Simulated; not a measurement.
# InH3Cl− ([InClH3]-) at 6 levels

Aim: a comparison of 6 runs (B3LYP/STO-3G, HSE06/STO-3G, UB3LYP/STO-3G, r2SCAN/STO-3G, r2SCAN0/STO-3G, CCSD/STO-3G) of InH3Cl− ([InClH3]-). 

The results are computed with an electronic-structure code.

6 further runs of the same task are left out: 6 that didn't finish.

### Step 1. The system as given

The species is InH3Cl− (5 atoms), meant as a singlet with charge -1. SMILES: `[H][In-]([H])([H])[Cl]`. The Cl2–In1 distance was set to 4.679 Å, away from the relaxed value. At this shape a bond of the SMILES string is far longer than usual.

Bond lengths: In1–H3 1.697 Å, In1–H4 1.696 Å, In1–H5 1.697 Å. Angles: H3–In1–H4 111.9°, H3–In1–H5 112.2°, H4–In1–H5 112.2°.

### Step 2. The energy at B3LYP/STO-3G (run 1)

File input.yaml:

```yaml
crystal:
  periodic: [false, false, false]
  atoms:
    - {symbol: In, position_ang: [-0.017100, 0.021590, -2.515076]}
    - {symbol: Cl, position_ang: [0.012800, -0.020350, 2.163640]}
    - {symbol: H, position_ang: [1.605840, 0.034350, -3.010306]}
    - {symbol: H, position_ang: [-0.833040, 1.431960, -2.985316]}
    - {symbol: H, position_ang: [-0.828300, -1.383670, -3.010436]}
basis:
  gaussian:
    orbitals: STO-3G
total_charge: -1
hamiltonian:
  xc: {name: B3LYP}
accuracy: high
```

On the command line:

```
$ dft run input.yaml --threads 1 --pin off --max-ram 2610MiB --events-out events.jsonl --progress --plain --runs-dir runs
```

Standard output:

```text
Warning: RAYON_NUM_THREADS=1 ignored (pool sized by the plan → 1); use --threads N
Functional definition: B3LYP
  name "B3LYP"
  parameter a0 = 0.2
  parameter ax = 0.72
  parameter ac = 0.81
  exchange = (1 - a0 - ax)*slater_x + ax*b88_x + a0*exact_x
  correlation = (1 - ac)*vwn_rpa_c + ac*lyp_c
671 factors; integrals over basis functions are off by at most 3.8e-8 eV
mean field evaluation 1: about -167123.6323 eV, gradient 1.6e1 eV
mean field evaluation 2: about -167098.5329 eV, gradient 1.7e1 eV
mean field evaluation 4: about -167124.6813 eV, gradient 1.8e0 eV
mean field evaluation 8: about -167124.6817 eV, gradient 1.8e0 eV
mean field evaluation 16: about -167124.9421 eV, gradient 2.7e-5 eV
mean field -167124.94205068 eV, -6141.7283390080 hartree, gradient 1.3e-8 eV, S^2 0.000000; 2 other end points of the search recorded, 0 dependent functions left out
reference -167124.94208544 eV, -6141.7283402855 hartree; 35, 35 occupied and 4, 4 virtual orbitals, 671 factors
Total energy: -167124.94208544 eV, -6141.7283402855 hartree
```

Wall time 2.6 s (1 thread of Arm Neoverse V1, shared host); peak memory 0.13 GiB.

### Step 3. The energy at HSE06/STO-3G (run 2)

File molecule.yaml:

```yaml
crystal:
  periodic: [false, false, false]
  atoms:
    - {symbol: In, position_ang: [-0.017100, 0.021590, -2.515076]}
    - {symbol: Cl, position_ang: [0.012800, -0.020350, 2.163640]}
    - {symbol: H, position_ang: [1.605840, 0.034350, -3.010306]}
    - {symbol: H, position_ang: [-0.833040, 1.431960, -2.985316]}
    - {symbol: H, position_ang: [-0.828300, -1.383670, -3.010436]}
basis:
  gaussian:
    orbitals: STO-3G
hamiltonian:
  xc: hse06
accuracy: high
total_charge: -1
```

On the command line:

```
$ dft run molecule.yaml --threads 1 --pin off --max-ram 2610MiB --events-out events.jsonl --progress --plain --runs-dir runs
```

Standard output:

```text
Warning: RAYON_NUM_THREADS=1 ignored (pool sized by the plan → 1); use --threads N
Functional definition: HSE06
  name "HSE06"
  parameter a = 0.25
  parameter omega = 0.11/bohr
  exchange = pbe_x - a*pbe_x_sr(omega) + a*exact_x_sr(omega)
  correlation = pbe_c
671 factors; integrals over basis functions are off by at most 3.8e-8 eV
70 factors; integrals over basis functions are off by at most 1.0e-9 eV
mean field evaluation 1: about -167112.8845 eV, gradient 1.4e1 eV
mean field evaluation 2: about -167087.4249 eV, gradient 1.7e1 eV
mean field evaluation 4: about -167113.7557 eV, gradient 1.6e0 eV
mean field evaluation 8: about -167113.7561 eV, gradient 1.6e0 eV
mean field evaluation 16: about -167113.9472 eV, gradient 1.3e-7 eV
mean field -167113.94720876 eV, -6141.3242860200 hartree, gradient 7.2e-9 eV, S^2 0.000000; 2 other end points of the search recorded, 0 dependent functions left out
reference -167113.94721104 eV, -6141.3242861037 hartree; 35, 35 occupied and 4, 4 virtual orbitals, 671 factors
Total energy: -167113.94721104 eV, -6141.3242861037 hartree
```

Wall time 3.3 s (1 thread of Arm Neoverse V1, shared host); peak memory 0.13 GiB.

Runs 3 to 5 aren't shown in full; the table further down has their settings and results.

### Step 4. The energy at CCSD/STO-3G (run 6)

Changes to input.yaml since step 2:

```diff
@@ -9,7 +9,6 @@
 basis:
-  gaussian:
-    orbitals: STO-3G
+  gaussian: {orbitals: STO-3G}
 total_charge: -1
-hamiltonian:
-  xc: {name: B3LYP}
+correlation: {method: ccsd, frozen_orbitals: {Cl: 5, H: 0, In: 18}}
 accuracy: high
+scf: {omitted_lower_state_checks: [cluster_reference, increment]}
```

On the command line:

```
$ dft run input.yaml --threads 1 --pin off --max-ram 2610MiB --events-out events.jsonl --progress --plain --runs-dir runs
```

Standard output (excerpt; [...] marks lines left out):

```text
Warning: RAYON_NUM_THREADS=1 ignored (pool sized by the plan → 1); use --threads N
Functional definition: HF
  name "HF"
[...]
671 factors; integrals over basis functions are off by at most 3.8e-8 eV
[...]
mean field -167052.38451641 eV, -6139.0618988050 hartree, gradient 2.3e-8 eV, S^2 0.000000; 0 other end points of the search recorded, 0 dependent functions left out
23 core orbitals not correlated: weight in the atoms' cores, before any rotation towards them, 1.000 or more for the frozen orbitals, at most 0.000 for the correlated occupied ones
reference -167052.38451641 eV, -6139.0618988050 hartree; 12, 12 occupied and 4, 4 virtual orbitals, 671 factors
second order -0.91269181 eV of doubles, -0.00000000 eV of singles
cycle   1  -1.20331413 eV  change   -2.9e-1 eV  update   5.1e-2
[...]
cycle  21  -1.37859337 eV  change  -3.9e-10 eV  update   1.5e-9
Total energy: -167053.76310978 eV, -6139.1125611769 hartree
Checks for a lower state left out: cluster_reference, increment
```

Run time: 0.72 s. Hardware: 1 thread of Arm Neoverse V1, shared host; peak memory 0.094 GiB.

### Step 5. Overview of the runs

```csv
run,level,frozen core orbitals,energy (Eh),wall time
1,B3LYP/STO-3G,–,-6141.728340,2.6 s
2,HSE06/STO-3G,–,-6141.324286,3.3 s
3,UB3LYP/STO-3G,–,-6141.729292,8.1 s
4,r2SCAN/STO-3G,–,-6141.909076,8.1 s
5,r2SCAN0/STO-3G,–,-6142.022420,6.3 s
6,CCSD/STO-3G,23,-6139.112561,0.72 s
```

### Step 6. Results

| quantity | value |
| --- | --- |
| run 6: total energy | -6139.11256 Eh |
| run 6: correlation energy (23 core orbitals frozen) | -50.7 mEh |
| run 6: T1 diagnostic | 0.005 |

Totals of different functionals can't be ranked against each other. In runs 1, 2, 3, 4, 5, 6 the basis is minimal, so the values are rough. In runs 1, 2, 3, 4, 5, 6 relativity is left out where basis or elements ask for it. Spin contamination of the reference: run 3 ⟨S²⟩ = 0.15. All runs together took 29 s, the longest 8.1 s.
